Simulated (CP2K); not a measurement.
# BSiH4OF (SMILES FBO[SiH3]): PM6

What is the vertical singlet–triplet gap of BSiH4OF at PM6? 

The results are computed with CP2K 2026.2.

7 further runs of the same task are left out: 4 that didn't finish, 3 set aside as unsound or not needed. Runs told in other sessions of the task aren't counted.

### 1 The structure to begin with

BSiH4OF has 8 atoms, charge 0, and is taken as a singlet. SMILES: `FBO[SiH3]`. The shape is that of a PBE0-D4/def2-TZVP optimisation. This is one conformer, not always the lowest.

Bond lengths: F1–B2 1.324 Å, B2–O3 1.342 Å, O3–Si4 1.655 Å, B2–H5 1.198 Å, Si4–H6 1.481 Å, Si4–H7 1.485 Å, Si4–H8 1.481 Å. Angles: F1–B2–O3 118.3°, B2–O3–Si4 134.0°, F1–B2–H5 118.6°, O3–B2–H5 123.1°, O3–Si4–H6 108.0°, O3–Si4–H7 110.1°, O3–Si4–H8 108.0°, H6–Si4–H7 110.3°, H6–Si4–H8 110.2°, H7–Si4–H8 110.3°.

### 2 The energy at PM6

The input, job.inp:

```
&GLOBAL
  PROJECT job
  RUN_TYPE ENERGY
  PRINT_LEVEL MEDIUM
&END GLOBAL

&FORCE_EVAL
  METHOD QS
  &DFT
    CHARGE 0
    MULTIPLICITY 1
    &QS
      METHOD PM6
      EPS_DEFAULT 1.0E-10
      &SE
        &COULOMB
          CUTOFF [angstrom] 50
          RC_RANGE [angstrom] 0
        &END COULOMB
        &EXCHANGE
          CUTOFF [angstrom] 50
          RC_RANGE [angstrom] 0
        &END EXCHANGE
      &END SE
    &END QS
    &POISSON
      PERIODIC NONE
      POISSON_SOLVER ANALYTIC
    &END POISSON
    &SCF
      SCF_GUESS ATOMIC
      EPS_SCF 1.0E-06
      MAX_SCF 80
      ADDED_MOS 2
      &DIAGONALIZATION
        ALGORITHM STANDARD
      &END DIAGONALIZATION
      &MIXING
        METHOD DIRECT_P_MIXING
        ALPHA 0.4
      &END MIXING
    &END SCF
    &PRINT
      &MOMENTS
        PERIODIC F
        REFERENCE COM
        MAX_MOMENT 1
      &END MOMENTS
      &MO ON
        ENERGIES T
        OCCUPATION_NUMBERS T
        NDIGITS 6
        &EACH
          QS_SCF 0
        &END EACH
        ADD_LAST NUMERIC
      &END MO
      &HIRSHFELD OFF
      &END HIRSHFELD
    &END PRINT
  &END DFT
  &SUBSYS
    &CELL
      ABC [angstrom] 11 11.2 11.9
      PERIODIC NONE
    &END CELL
    &COORD
      F      4.014950     3.984900     7.298050
      B      4.928950     4.896500     7.004950
      O      5.126850     5.207000     5.714350
      Si     6.135350     6.256900     4.926550
      H      5.539050     5.405600     7.901750
      H      5.297250     7.215100     4.169550
      H      6.985050     6.979800     5.906550
      H      6.979350     5.469800     3.998250
    &END COORD
  &END SUBSYS
&END FORCE_EVAL
```

Launch:

```sh
$ OMP_NUM_THREADS=1 cp2k.psmp -i job.inp > job.out 2>&1
```

The log of the run:

```text
CP2K| version string:                                       CP2K version 2026.2
[...]
 GLOBAL| Method name                                                        CP2K
[...]
 GLOBAL| Run type                                                         ENERGY
[...]
                             - Atoms:                                          8
[...]
                             - Spherical basis functions:                     25
[...]
 Number of electrons:                                                         24
[...]
     1 P_Mix/Diag. 0.40E+00    0.0     0.79613734       -30.0434247954 -3.00E+01
[...]
    17 DIIS/Diag.  0.22E-06    0.0     0.00000019       -34.8733940263 -4.37E-12
  *** SCF run converged in    17 steps ***
  Core-core repulsion energy [eV]:                           1230.35335635247770
  Core Hamiltonian energy [eV]:                             -1564.89946487830252
  Two-electron integral energy [eV]:                        -1228.81440541156508
  Electronic energy [eV]:                                   -2179.30666758408461
  Total energy [eV]:                                         -948.95331123160724
  Atomic reference energy [eV]:                               941.26162472940291
  Heat of formation [kcal/mol]:                              -177.37451854540302
[...]
 SE_DIPOLE| Moment [Debye]         -1.48169625      -1.41566014      -0.20021949
 SE_DIPOLE| Derivative [a.u.]       0.00000000       0.00000000       0.00000000
 ENERGY| Total FORCE_EVAL ( QS ) energy [hartree]            -34.873394026337508
[...]
```

Wall time 0.26 s (1 thread of Arm Neoverse V1, shared host).

### 3 The triplet, same level

The input, gas.inp:

```
&GLOBAL
   PROJECT gas
   RUN_TYPE ENERGY
   PRINT_LEVEL MEDIUM
&END GLOBAL

&FORCE_EVAL
   METHOD QS
   &DFT
      MULTIPLICITY 3
      UKS T
      &QS
         METHOD PM6
         EPS_DEFAULT 1.0E-10
         &SE
            &COULOMB
               CUTOFF [angstrom] 50
               RC_RANGE [angstrom] 0
            &END COULOMB
            &EXCHANGE
               CUTOFF [angstrom] 50
               RC_RANGE [angstrom] 0
            &END EXCHANGE
         &END SE
      &END QS
      &POISSON
         PERIODIC NONE
         POISSON_SOLVER ANALYTIC
      &END POISSON
      &SCF
         SCF_GUESS ATOMIC
         EPS_SCF 1.0E-06
         MAX_SCF 80
         ADDED_MOS 2
         &DIAGONALIZATION
            ALGORITHM STANDARD
         &END DIAGONALIZATION
         &MIXING
            METHOD DIRECT_P_MIXING
            ALPHA 0.4
         &END MIXING
      &END SCF
      &PRINT
         &MOMENTS
            PERIODIC F
            REFERENCE COM
            MAX_MOMENT 1
         &END MOMENTS
         &MO ON
            ENERGIES T
            OCCUPATION_NUMBERS T
            NDIGITS 6
            &EACH
               QS_SCF 0
            &END EACH
            ADD_LAST NUMERIC
         &END MO
         &HIRSHFELD OFF
         &END HIRSHFELD
      &END PRINT
   &END DFT
   &SUBSYS
      &CELL
         ABC 11 11.2 11.9
         PERIODIC NONE
      &END CELL
      &COORD
         F      4.014950     3.984900     7.298050
         B      4.928950     4.896500     7.004950
         O      5.126850     5.207000     5.714350
         Si     6.135350     6.256900     4.926550
         H      5.539050     5.405600     7.901750
         H      5.297250     7.215100     4.169550
         H      6.985050     6.979800     5.906550
         H      6.979350     5.469800     3.998250
      &END COORD
   &END SUBSYS
&END FORCE_EVAL
```

Launch:

```sh
$ OMP_NUM_THREADS=1 cp2k.psmp -i gas.inp -o gas.out
```

The log of the run:

```text
CP2K| version string:                                       CP2K version 2026.2
[...]
 GLOBAL| Method name                                                        CP2K
[...]
 GLOBAL| Run type                                                         ENERGY
[...]
                             - Atoms:                                          8
[...]
                             - Spherical basis functions:                     25
[...]
 Number of electrons:                                                         13
[...]
     1 P_Mix/Diag. 0.40E+00    0.0     0.39806814       -30.0434247954 -3.00E+01
[...]
    35 DIIS/Diag.  0.73E-06    0.0     0.00000061       -34.6819588759 -1.34E-11
  *** SCF run converged in    35 steps ***
  Core-core repulsion energy [eV]:                           1230.35335635247770
  Core Hamiltonian energy [eV]:                             -1565.47260171072139
  Two-electron integral energy [eV]:                        -1217.24970102472844
  Electronic energy [eV]:                                   -2174.09745222308538
  Total energy [eV]:                                         -943.74409587060779
  Atomic reference energy [eV]:                               941.26162472940291
  Heat of formation [kcal/mol]:                               -57.24714902874354
[...]
 SE_DIPOLE| Moment [Debye]         -0.65136892      -0.79261995       1.19372672
 SE_DIPOLE| Derivative [a.u.]       0.00000000       0.00000000       0.00000000
 ENERGY| Total FORCE_EVAL ( QS ) energy [hartree]            -34.681958875943849
[...]
```

Wall time 0.34 s (1 thread of Arm Neoverse V1, shared host).

### 4 Outcome

Level: PM6.

```
                                        quantity            value
                           singlet: total energy     -34.87339 Eh
                          singlet: dipole moment           2.06 D
                            singlet: HOMO energy        -11.35 eV
                            singlet: LUMO energy         -0.28 eV
                          singlet: HOMO–LUMO gap         11.07 eV
                      singlet: heat of formation  -177.4 kcal/mol
                           triplet: total energy     -34.68196 Eh
                          triplet: dipole moment           1.57 D
     triplet: HOMO energy (highest over α and β)         -5.88 eV
      triplet: LUMO energy (lowest over α and β)         -5.17 eV
                      triplet: heat of formation   -57.2 kcal/mol
vertical energy of the triplet above the singlet         5.209 eV
```

At this shape the triplet lies 5.21 eV (503 kJ/mol) above the singlet.
